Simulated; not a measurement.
# Cu2Sb: a trial structure relaxed, part 2 of 3

Aim: relax a trial structure of Cu2Sb and see where it ends.

DFT PBE, scalar-relativistic, plane waves, PAW. The steps go on from the part before.

## (3) Rough relaxation on the coarse mesh

input.yaml

```yaml
crystal:
  lattice:
    - [0.0, 3.88759399, 3.88759399]
    - [3.88759399, 0.0, 3.88759399]
    - [3.88759399, 3.88759399, 0.0]
  atoms:
    - { symbol: Cu, position: [0.625, 0.625, 0.625] }
    - { symbol: Cu, position: [0.125, 0.625, 0.625] }
    - { symbol: Cu, position: [0.625, 0.625, 0.125] }
    - { symbol: Cu, position: [0.625, 0.125, 0.625] }
    - { symbol: Sb, position: [0.0, 0.0, 0.0] }
    - { symbol: Sb, position: [0.25, 0.25, 0.25] }
basis:
  ecutwfc: 420
kpoints:
  mp_grid: { grid: [4, 4, 4] }
hamiltonian:
  xc: pbe
scf:
  occupations: { method: gaussian, width: 0.1 }
  lower_state_search: "off"
output:
  forces: true
  stress: true
  eigenvalues: true
relax:
  adjacent_minimum: "off"
  f_tol: 0.04
  max_steps: 70
  cell: { stress_tol: 0.4 }
```

Started as:

```bash
$ dft run input.yaml --threads 1 --pin off --max-ram 2560MiB --backend cpu --events-out ev --progress --plain --runs-dir out
```

Standard output:

```text
Warning: RAYON_NUM_THREADS=1 ignored (pool sized by the plan → 1); use --threads N
Engine: dft, aarch64-unknown-linux-gnu
Pseudopotentials: kind: paw
Pseudopotential: Cu, paw, valence charge 19, recommended cutoff 420 eV (normal), Cu.paw
Pseudopotential: Sb, paw, valence charge 15, recommended cutoff 420 eV (normal), Sb.paw
Functional definition: PBE
  parameter kappa = 0.804
  parameter beta = 0.06672455060314922
  exchange = pbe_x(kappa = kappa, mu = beta*pi^2/3)
  correlation = pbe_c(beta = beta)
Crystal: 6 atoms, lattice volume = 117.509 Å³
Basis set: ecut = 420 eV, 2277 PW (Γ), exchange–correlation on 80×80×80 points (8 copies of the dense FFT grid, shifted against one another)
Bands: 64, of which v1, the nominal top of the filled ones, is band 53 counted from 1 (52 counted from 0)
Symmetry: 48 space group operations
Space group: Fd-3m (ITA 227), of the structure as read, at distance tolerance 4.9e-5 Å
k-points: 8 of 64
Non-local potential: Cu, projectors of the file, l = 0: 3, l = 1: 2, l = 2: 3, l = 3: 1
Non-local potential: Sb, projectors of the file, l = 0: 2, l = 1: 2, l = 2: 2, l = 3: 2
PAW form: soft (Blöchl's): semilocal exchange-correlation on the pseudo side does not see the compensation charge
PAW one-centre angular grid: Cu, 590 points (default); XC on 64 Gauss nodes
PAW one-centre angular grid: Sb, 590 points (default); XC on 64 Gauss nodes
Initial density: superposition of atomic densities (neutral atoms: chi_scale 0, normalization atom), corrected by the library's trained network
Initial wavefunctions: pseudopotential atomic-orbital guess
Functional: x = pbe(κ = 0.804, μ = 0.2195149727645171), c = pbe(β = 0.06672455060314922)
SCF iter   1: F=—  HF=-39467.970878 eV  |F-HF|=—  |Δ(HF+E_count)|=         —  Δρ=5.10e-3  dr2=1.91e-2  ethr=1.77e-3  ⟨swp⟩=6.0  Hψ=1865  notcnv=0  defer=10
preconditioner: auto → Kerker (q_TF=auto, 2.682 Å⁻¹)  [metal: Δε(μ)=0.056 eV  Ē_g=14.289 eV  σ=0.100 eV  W_gap=0.31  n_scr=50 (ndim 8)  ℏωp=29.5 eV  f_vac=0.000  D(μ)=6.71/eV (n_scr^D=58)]
SCF iter   2: F=—  HF=-39467.968407 eV  |F-HF|=—  |Δ(HF+E_count)|=   2.47e-3  Δρ=1.84e-3  dr2=3.71e-3  ethr=1.80e-5  ⟨swp⟩=2.4  Hψ=790  notcnv=0  defer=12
SCF iter   3: F=—  HF=-39467.967789 eV  |F-HF|=—  |Δ(HF+E_count)|=   6.18e-4  Δρ=1.22e-3  dr2=1.44e-3  ethr=3.50e-6  ⟨swp⟩=2.1  Hψ=610  notcnv=0  defer=12
SCF iter   4: F=—  HF=-39467.967570 eV  |F-HF|=—  |Δ(HF+E_count)|=   2.19e-4  Δρ=3.51e-4  dr2=1.36e-4  ethr=1.36e-6  ⟨swp⟩=2.1  Hψ=634  notcnv=0  defer=12
SCF iter   5: F=—  HF=-39467.967564 eV  |F-HF|=—  |Δ(HF+E_count)|=   5.60e-6  Δρ=7.92e-5  dr2=9.81e-6  ethr=1.28e-7  ⟨swp⟩=1.5  Hψ=565  notcnv=0  defer=12
SCF iter   6: F=—  HF=-39467.967570 eV  |F-HF|=—  |Δ(HF+E_count)|=   5.58e-6  Δρ=1.44e-5  dr2=2.08e-7  ethr=9.25e-9  ⟨swp⟩=2.0  Hψ=687  notcnv=0  defer=12
SCF iter   7: F=-39467.967570 eV  HF=-39467.967570 eV  |F-HF|=4.60e-9  |Δ(HF+E_count)|=   3.93e-7  Δρ=4.92e-6  dr2=1.32e-8  ethr=9.43e-11  ⟨swp⟩=9.5  Hψ=2340  notcnv=0
SCF 1 converged in 7 iterations: F = -39467.967570 eV  dr2 = 1.32e-8
relax step   1: F+E_penalty+E_count = -39467.96757011 eV  Δ(F+E_penalty+E_count) = +0.000e0 eV  max|allowed force component| = 7.710e-18 eV/Å  Δτ_max = 0.0000 Å  P = -10.586 GPa  Ω = 117.509 Å³  (7 SCF iters, dr2 threshold 1.00e-7 eV, accepted)
Crystal: 6 atoms, lattice volume = 101.148 Å³
Basis set: ecut = 420 eV, 1989 PW (Γ), exchange–correlation on 80×80×80 points (8 copies of the dense FFT grid, shifted against one another)
Initial density: handed on by an earlier stage of this run
Initial wavefunctions: those handed on with the density
iter 1 solved again at ethr=9.54e-4 eV; its pass at ethr=3.10e-3 eV (dr2=1.01e0 eV) is discarded
SCF iter   1: F=—  HF=-39468.864563 eV  |F-HF|=—  |Δ(HF+E_count)|=         —  Δρ=3.82e-2  dr2=1.01e0  ethr=9.54e-4  ⟨swp⟩=1.8  Hψ=2453  notcnv=0
preconditioner: auto → Kerker (q_TF=auto, 2.750 Å⁻¹)  [metal: Δε(μ)=0.080 eV  Ē_g=14.908 eV  σ=0.100 eV  W_gap=0.43  n_scr=26 (ndim 8)  ℏωp=31.8 eV  f_vac=0.000  D(μ)=6.61/eV (n_scr^D=64)]
SCF iter   2: F=—  HF=-39468.716497 eV  |F-HF|=—  |Δ(HF+E_count)|=   1.48e-1  Δρ=8.01e-3  dr2=6.67e-2  ethr=9.54e-4  ⟨swp⟩=2.0  Hψ=773  notcnv=0
SCF iter   3: F=—  HF=-39468.695649 eV  |F-HF|=—  |Δ(HF+E_count)|=   2.08e-2  Δρ=5.28e-3  dr2=2.94e-2  ethr=6.29e-5  ⟨swp⟩=1.9  Hψ=625  notcnv=0
SCF iter   4: F=—  HF=-39468.691143 eV  |F-HF|=—  |Δ(HF+E_count)|=   4.51e-3  Δρ=1.02e-3  dr2=8.56e-4  ethr=2.78e-5  ⟨swp⟩=2.0  Hψ=638  notcnv=0
SCF iter   5: F=—  HF=-39468.692142 eV  |F-HF|=—  |Δ(HF+E_count)|=   9.99e-4  Δρ=3.17e-4  dr2=4.40e-5  ethr=8.07e-7  ⟨swp⟩=2.0  Hψ=907  notcnv=0
SCF iter   6: F=—  HF=-39468.692165 eV  |F-HF|=—  |Δ(HF+E_count)|=   2.34e-5  Δρ=7.62e-5  dr2=4.59e-6  ethr=4.15e-8  ⟨swp⟩=2.0  Hψ=907  notcnv=0
SCF iter   7: F=-39468.692165 eV  HF=-39468.692165 eV  |F-HF|=2.09e-7  |Δ(HF+E_count)|=   1.08e-7  Δρ=1.72e-5  dr2=2.37e-7  ethr=5.66e-10  ⟨swp⟩=7.9  Hψ=2282  notcnv=0
SCF 2 converged in 7 iterations: F = -39468.692165 eV  dr2 = 2.37e-7
relax step   2: F+E_penalty+E_count = -39468.69216478 eV  Δ(F+E_penalty+E_count) = -7.246e-1 eV  max|allowed force component| = 7.324e-17 eV/Å  Δτ_max = 0.0000 Å  P = -2.224 GPa  Ω = 101.148 Å³  energy of the carried Pulay correction = +6.215e-3 eV  (7 SCF iters, dr2 threshold 6.00e-7 eV, accepted)
Crystal: 6 atoms, lattice volume = 97.541 Å³
Basis set: ecut = 420 eV, 1917 PW (Γ), exchange–correlation on 80×80×80 points (8 copies of the dense FFT grid, shifted against one another)
iter 1 solved again at ethr=5.95e-5 eV; its pass at ethr=3.10e-3 eV (dr2=6.31e-2 eV) is discarded
SCF iter   1: F=—  HF=-39468.719847 eV  |F-HF|=—  |Δ(HF+E_count)|=         —  Δρ=9.69e-3  dr2=6.36e-2  ethr=5.95e-5  ⟨swp⟩=2.0  Hψ=2170  notcnv=0
preconditioner: auto → Resta (q_TF=auto, 2.766 Å⁻¹)  ε∞=5.5  [insulator: Δε(μ)=0.110 eV  Ē_g=15.239 eV  σ=0.100 eV  W_gap=0.52  n_scr=26 (ndim 8)  ℏωp=32.3 eV  f_vac=0.000  D(μ)=4.93/eV (n_scr^D=58)  ε∞_Penn≈5.5]
SCF iter   2: F=—  HF=-39468.709772 eV  |F-HF|=—  |Δ(HF+E_count)|=   1.01e-2  Δρ=1.56e-3  dr2=2.69e-3  ethr=5.95e-5  ⟨swp⟩=2.0  Hψ=689  notcnv=0
SCF iter   3: F=—  HF=-39468.708581 eV  |F-HF|=—  |Δ(HF+E_count)|=   1.19e-3  Δρ=1.18e-3  dr2=1.43e-3  ethr=2.54e-6  ⟨swp⟩=2.0  Hψ=683  notcnv=0
SCF iter   4: F=—  HF=-39468.708365 eV  |F-HF|=—  |Δ(HF+E_count)|=   2.17e-4  Δρ=2.44e-4  dr2=2.96e-5  ethr=1.34e-6  ⟨swp⟩=2.0  Hψ=659  notcnv=0
SCF iter   5: F=—  HF=-39468.708417 eV  |F-HF|=—  |Δ(HF+E_count)|=   5.26e-5  Δρ=3.32e-5  dr2=6.18e-7  ethr=2.80e-8  ⟨swp⟩=2.0  Hψ=938  notcnv=0
SCF iter   6: F=-39468.708417 eV  HF=-39468.708417 eV  |F-HF|=8.66e-10  |Δ(HF+E_count)|=   2.80e-7  Δρ=8.68e-6  dr2=5.82e-8  ethr=5.66e-10  ⟨swp⟩=5.1  Hψ=1839  notcnv=0
SCF 3 converged in 6 iterations: F = -39468.708417 eV  dr2 = 5.82e-8
relax step   3: F+E_penalty+E_count = -39468.70841739 eV  Δ(F+E_penalty+E_count) = -1.625e-2 eV  max|allowed force component| = 1.372e-16 eV/Å  Δτ_max = 0.0000 Å  P = +1.046 GPa  Ω = 97.541 Å³  energy of the carried Pulay correction = +7.712e-3 eV  (6 SCF iters, dr2 threshold 6.00e-7 eV, accepted)
Crystal: 6 atoms, lattice volume = 98.613 Å³
iter 1 solved again at ethr=5.69e-6 eV; its pass at ethr=3.10e-3 eV (dr2=6.03e-3 eV) is discarded
SCF iter   1: F=—  HF=-39468.712478 eV  |F-HF|=—  |Δ(HF+E_count)|=         —  Δρ=2.94e-3  dr2=5.96e-3  ethr=5.69e-6  ⟨swp⟩=2.0  Hψ=2098  notcnv=0
preconditioner: auto → Kerker (q_TF=auto, 2.761 Å⁻¹)  [metal: Δε(μ)=0.099 eV  Ē_g=15.235 eV  σ=0.100 eV  W_gap=0.50  n_scr=26 (ndim 8)  ℏωp=32.2 eV  f_vac=0.000  D(μ)=5.39/eV (n_scr^D=58)]
SCF iter   2: F=—  HF=-39468.711552 eV  |F-HF|=—  |Δ(HF+E_count)|=   9.26e-4  Δρ=5.47e-4  dr2=3.25e-4  ethr=5.62e-6  ⟨swp⟩=2.0  Hψ=660  notcnv=0
preconditioner: auto → Resta (q_TF=auto, 2.761 Å⁻¹)  ε∞=5.5  [insulator: Δε(μ)=0.100 eV  Ē_g=15.225 eV  σ=0.100 eV  W_gap=0.50  n_scr=26 (ndim 8)  ℏωp=32.2 eV  f_vac=0.000  D(μ)=5.41/eV (n_scr^D=58)  ε∞_Penn≈5.5]
SCF iter   3: F=—  HF=-39468.711418 eV  |F-HF|=—  |Δ(HF+E_count)|=   1.34e-4  Δρ=5.08e-4  dr2=2.42e-4  ethr=3.07e-7  ⟨swp⟩=2.0  Hψ=688  notcnv=0
SCF iter   4: F=—  HF=-39468.711381 eV  |F-HF|=—  |Δ(HF+E_count)|=   3.70e-5  Δρ=9.04e-5  dr2=3.75e-6  ethr=2.28e-7  ⟨swp⟩=2.0  Hψ=639  notcnv=0
iter 5 did not close the SCF: its close was put off for the readings that it lacked (scf_convergence_deferred on its scf_iter line)
SCF iter   5: F=-39468.711388 eV  HF=-39468.711387 eV  |F-HF|=2.52e-8  |Δ(HF+E_count)|=   6.69e-6  Δρ=1.10e-5  dr2=8.18e-8  ethr=3.54e-9  ⟨swp⟩=2.0  Hψ=938  notcnv=0
SCF iter   6: F=-39468.711388 eV  HF=-39468.711388 eV  |F-HF|=4.22e-10  |Δ(HF+E_count)|=   3.75e-8  Δρ=2.91e-6  dr2=6.94e-9  ethr=7.72e-11  ⟨swp⟩=2.4  Hψ=1279  notcnv=0
SCF 4 converged in 6 iterations: F = -39468.711388 eV  dr2 = 6.94e-9
relax step   4: F+E_penalty+E_count = -39468.71138752 eV  Δ(F+E_penalty+E_count) = -2.970e-3 eV  max|allowed force component| = 7.093e-17 eV/Å  Δτ_max = 0.0000 Å  P = -0.011 GPa  Ω = 98.613 Å³  energy of the carried Pulay correction = +7.262e-3 eV  (6 SCF iters, dr2 threshold 6.00e-7 eV, accepted)
Basis set: ecut = 420 eV, 1917 PW (Γ), exchange–correlation on 72×72×72 points (8 copies of the dense FFT grid, shifted against one another)
Initial wavefunctions: pseudopotential atomic-orbital guess (no wavefunctions were taken with the density)
iter 1 solved again at ethr=4.71e-8 eV; its pass at ethr=3.10e-3 eV (dr2=4.99e-5 eV) is discarded
SCF iter   1: F=—  HF=-39468.701478 eV  |F-HF|=—  |Δ(HF+E_count)|=         —  Δρ=3.45e-4  dr2=2.12e-5  ethr=4.71e-8  ⟨swp⟩=3.8  Hψ=3251  notcnv=0
preconditioner: auto → Resta (q_TF=auto, 2.761 Å⁻¹)  ε∞=5.5  [insulator: Δε(μ)=0.100 eV  Ē_g=15.221 eV  σ=0.100 eV  W_gap=0.50  n_scr=26 (ndim 8)  ℏωp=32.2 eV  f_vac=0.000  D(μ)=5.41/eV (n_scr^D=58)  ε∞_Penn≈5.5]
SCF iter   2: F=—  HF=-39468.701479 eV  |F-HF|=—  |Δ(HF+E_count)|=   5.64e-7  Δρ=3.40e-4  dr2=6.12e-5  ethr=2.00e-8  ⟨swp⟩=2.0  Hψ=939  notcnv=0
SCF iter   3: F=—  HF=-39468.701486 eV  |F-HF|=—  |Δ(HF+E_count)|=   7.35e-6  Δρ=7.04e-5  dr2=9.26e-7  ethr=2.00e-8  ⟨swp⟩=2.0  Hψ=707  notcnv=0
SCF iter   4: F=—  HF=-39468.701501 eV  |F-HF|=—  |Δ(HF+E_count)|=   1.42e-5  Δρ=8.80e-6  dr2=1.45e-8  ethr=8.74e-10  ⟨swp⟩=2.0  Hψ=939  notcnv=0
SCF iter   5: F=—  HF=-39468.701501 eV  |F-HF|=—  |Δ(HF+E_count)|=   2.05e-7  Δρ=2.81e-6  dr2=3.72e-9  ethr=1.36e-11  ⟨swp⟩=2.0  Hψ=939  notcnv=0
SCF iter   6: F=-39468.701501 eV  HF=-39468.701501 eV  |F-HF|=5.09e-11  |Δ(HF+E_count)|=   6.00e-9  Δρ=7.07e-7  dr2=3.07e-10  ethr=3.51e-12  ⟨swp⟩=4.4  Hψ=1717  notcnv=0
SCF 5 converged in 6 iterations: F = -39468.701501 eV  dr2 = 3.07e-10
relax step   5: F+E_penalty+E_count = -39468.70150073 eV  Δ(F+E_penalty+E_count) = +9.887e-3 eV  max|allowed force component| = 5.551e-17 eV/Å  Δτ_max = 0.0000 Å  P = +0.014 GPa  Ω = 98.613 Å³  stress off target by 1.36e-2 GPa  SCF on the basis re-selected at this cell (its energy is not comparable with the rows above)  (6 SCF iters)
basis re-selected at this cell: Δ(F+E_penalty+E_count) = +9.887e-3 eV, ΔP = +0.025 GPa vs the last step (what re-selecting the basis moved, of the pressure what is left beyond the Pulay correction that the steps carried, after the strain that the cell walked since its last selection, with what the two solves' SCF thresholds leave and, on support functions, any second-order correction that the steps lacked; it is no measure of the basis error at this ecutwfc). The dense FFT grid was sized anew with the basis: this SCF ran on 36×36×36 points, the steps before it on 40×40×40, so part of this shift can come from that change (see relax.cell in the input reference). This SCF's stress stands 1.36e-2 GPa from its target on what of the cell is left free (relax.cell.stress_tol is 4.00e-1 GPa) and its largest allowed force component is 5.55e-17 eV/Å (relax.f_tol is 4.00e-2 eV/Å): within both
SCF converged after 6 iterations
Free energy (F): -39468.701501 eV
Harris-Foulkes:  -39468.701501 eV  (|F-HF|=5.09e-11)
Internal energy: -39468.674403 eV  (E = F + TS)
E sigma→0 (E₀):  -39468.687952 eV
Entropy (-TS):   -0.027097 eV (-4.516 meV/atom)
Fermi energy:    14.299210 eV
--- Per-component energies (eV) ---
  E_band       = -1805.131420
  E_kinetic    = 1613.074260
  E_local      = -21434.569132  (includes V_loc(G=0)·N_el)
  E_nonlocal   = 2292.656163
  E_hartree    = 9593.921572
  E_xc         = -633.894989
  E_vxc        = -653.057075  (∫ρ·V_xc dr)
  E_paw        = -15810.208136  (= ΣΔE_a)
  E_vpaw       = -2811.078028  (= ΣTr[D̂ρ^β])
  E_aug_tail   = 0.001138  (compensation charges beyond the density's cutoff)
  E_ewald      = -15089.655279
  E_smearing   = -0.027097  (= −TS)
  E_closure    = -0.000000  (closes the sum)
  Σ components = -39468.701501   (vs F -39468.701501, Δ=0.00e0)
--- Forces (eV/Å), atoms counted from 1 ---
  atom   1  Cu    -0.00000000     0.00000000    -0.00000000
  atom   2  Cu     0.00000000     0.00000000     0.00000000
  atom   3  Cu    -0.00000000     0.00000000    -0.00000000
  atom   4  Cu    -0.00000000    -0.00000000     0.00000000
  atom   5  Sb     0.00000000     0.00000000     0.00000000
  atom   6  Sb    -0.00000000    -0.00000000    -0.00000000
  max |Σ_I F_I| component: 3.70e-17 eV/Å
--- Stress (GPa, compression-positive) ---
        0.013618      -0.000000       0.000000
       -0.000000       0.013618      -0.000000
        0.000000      -0.000000       0.013618
  P = ⅓ Tr σ = 0.0136 GPa (0.136 kbar)
--- Band table (eV; the first three rows and the last of 8) ---
  k-point 0: bands = ["-97.9932", "-97.9857", "-97.9857", "-97.9857", "-55.3940", "-55.3888", "-55.3888", "-55.3888", "-55.3851", "-55.3851", "-55.3595", "-55.3595", "-55.3595", "-55.3213", "-55.3213", "-55.3213", "-14.6852", "-14.6852", "-14.6852", "-14.6718", "-14.6718", "-14.6201", "-14.6201", "-14.6129", "-14.6129", "-14.6129", "2.2247", "7.9113", "9.3881", "9.8283", "9.8283", "9.8283", "10.6288", "10.6288", "10.6288", "11.1738", "11.1738", "12.2203", "12.2203", "12.2203", "12.2709", "12.2709", "12.2709", "12.3077", "12.3077", "12.3241", "12.3241", "12.3241", "12.9468", "12.9468", "12.9468", "13.3823", "14.0693", "14.0693", "14.0693", "14.9333", "16.5819", "16.5819", "18.2744", "18.2744", "18.2744", "23.7273", "23.7273", "23.7273"]
  k-point 1: bands = ["-97.9924", "-97.9865", "-97.9858", "-97.9858", "-55.3906", "-55.3872", "-55.3872", "-55.3832", "-55.3823", "-55.3823", "-55.3629", "-55.3629", "-55.3595", "-55.3303", "-55.3223", "-55.3223", "-14.6896", "-14.6896", "-14.6817", "-14.6654", "-14.6654", "-14.6271", "-14.6271", "-14.6165", "-14.6076", "-14.6076", "2.6718", "6.5580", "9.0169", "9.9038", "9.9038", "10.3242", "10.6607", "10.6607", "11.0018", "11.1790", "11.1790", "11.4378", "11.6883", "11.6883", "12.1125", "12.1125", "12.1514", "12.2086", "12.2977", "12.2977", "12.5159", "12.5159", "12.8930", "12.8930", "12.9468", "13.7226", "14.2097", "14.2097", "14.2707", "16.7295", "16.7295", "16.7946", "20.3055", "20.3055", "20.6337", "20.7796", "21.9916", "21.9916"]
  k-point 2: bands = ["-97.9913", "-97.9876", "-97.9857", "-97.9857", "-55.3901", "-55.3867", "-55.3867", "-55.3743", "-55.3743", "-55.3703", "-55.3703", "-55.3694", "-55.3595", "-55.3447", "-55.3233", "-55.3233", "-14.6919", "-14.6919", "-14.6781", "-14.6613", "-14.6613", "-14.6311", "-14.6311", "-14.6202", "-14.6050", "-14.6050", "3.4644", "5.1857", "8.5118", "10.0245", "10.0245", "10.5931", "10.6937", "10.6937", "11.1214", "11.1214", "11.3536", "11.3890", "11.6782", "11.6782", "11.7426", "11.7426", "12.0352", "12.1969", "12.2882", "12.2882", "12.3431", "12.3431", "12.6852", "12.6852", "12.9467", "13.1586", "14.6133", "14.6133", "16.0291", "17.1211", "18.5820", "18.5820", "18.7867", "18.7867", "20.0997", "23.2401", "23.2401", "24.7491"]
  k-point 7: bands = ["-97.9894", "-97.9894", "-97.9857", "-97.9857", "-55.3838", "-55.3838", "-55.3815", "-55.3815", "-55.3726", "-55.3726", "-55.3677", "-55.3677", "-55.3550", "-55.3550", "-55.3260", "-55.3260", "-14.6978", "-14.6978", "-14.6563", "-14.6563", "-14.6465", "-14.6465", "-14.6388", "-14.6388", "-14.5990", "-14.5990", "4.4775", "4.4775", "8.0921", "8.0921", "10.7632", "10.7632", "10.8064", "10.8064", "11.1657", "11.1657", "11.3507", "11.3507", "11.5357", "11.5357", "11.8304", "11.8304", "12.0091", "12.0091", "12.1630", "12.1630", "12.4203", "12.4203", "12.5032", "12.5032", "13.9316", "13.9316", "14.0084", "14.0084", "18.0052", "18.0052", "18.9480", "18.9480", "20.0954", "20.0954", "20.7636", "20.7636", "22.9427", "22.9427"]
--- Relaxed structure (4 steps of the walk, 4 accepted, 1 SCFs on fresh bases) ---
  F+E_penalty+E_count = -39468.70150073 eV   max|allowed force component| = 5.551e-17 eV/Å   (the final SCF, on the basis selected at the relaxed cell)
  cell:  # Å, volume = 98.6133 Å³
    - [7.643057935984423e-34, 3.666922876369725, 3.666922876369725]
    - [3.6669228763697252, -2.547684882858145e-35, 3.666922876369725]
    - [3.6669228763697252, 3.666922876369725, 2.292917414803016e-34]
  atoms:
    - { symbol: Cu, position: [0.6249999999999999, 0.6249999999999999, 0.6249999999999999] }
    - { symbol: Cu, position: [0.12499999999999989, 0.6249999999999999, 0.6249999999999999] }
    - { symbol: Cu, position: [0.6249999999999998, 0.625, 0.12499999999999989] }
    - { symbol: Cu, position: [0.6249999999999998, 0.12499999999999994, 0.6249999999999999] }
    - { symbol: Sb, position: [1.3412033515936576e-33, -1.2930390655289888e-33, -4.181692122257511e-34] }
    - { symbol: Sb, position: [0.24999999999999994, 0.25, 0.25] }
```

It took 18 s on 1 thread of Arm Neoverse V2, shared host; peak memory 0.4 GiB.

Relaxation path:

```
step  E - E(step 1) (eV/cell)  largest force component (eV/Å)  pressure (GPa)  volume (Å³)
   1                   0.0000                          0.0000          -10.59       117.51
   2                  -0.7246                          0.0000           -2.22       101.15
   3                  -0.7408                          0.0000            1.05        97.54
   4                  -0.7438                          0.0000           -0.01        98.61
   5                  -0.7339                          0.0000            0.01        98.61
```

Step 1 is the start. Step 5 repeats the geometry before it on a plane-wave basis chosen anew for that cell, so its energy need not be comparable with the rows above.

Lengths and angles in the start's conventional setting:

|  | before | after | change |
| --- | --- | --- | --- |
| a (Å) | 7.775 | 7.334 | -5.7 % |
| b (Å) | 7.775 | 7.334 | -5.7 % |
| c (Å) | 7.775 | 7.334 | -5.7 % |
| volume (Å³/atom) | 19.58 | 16.44 | -16.1 % |
| shortest distance (Å) | 2.749 | 2.593 | -5.7 % |
| space group (0.01 Å) | Fd-3m | Fd-3m | same |

The run keeps the 48 symmetry operations of the start, so it could not have lowered the symmetry.

(Continued in part 3 of 3.)
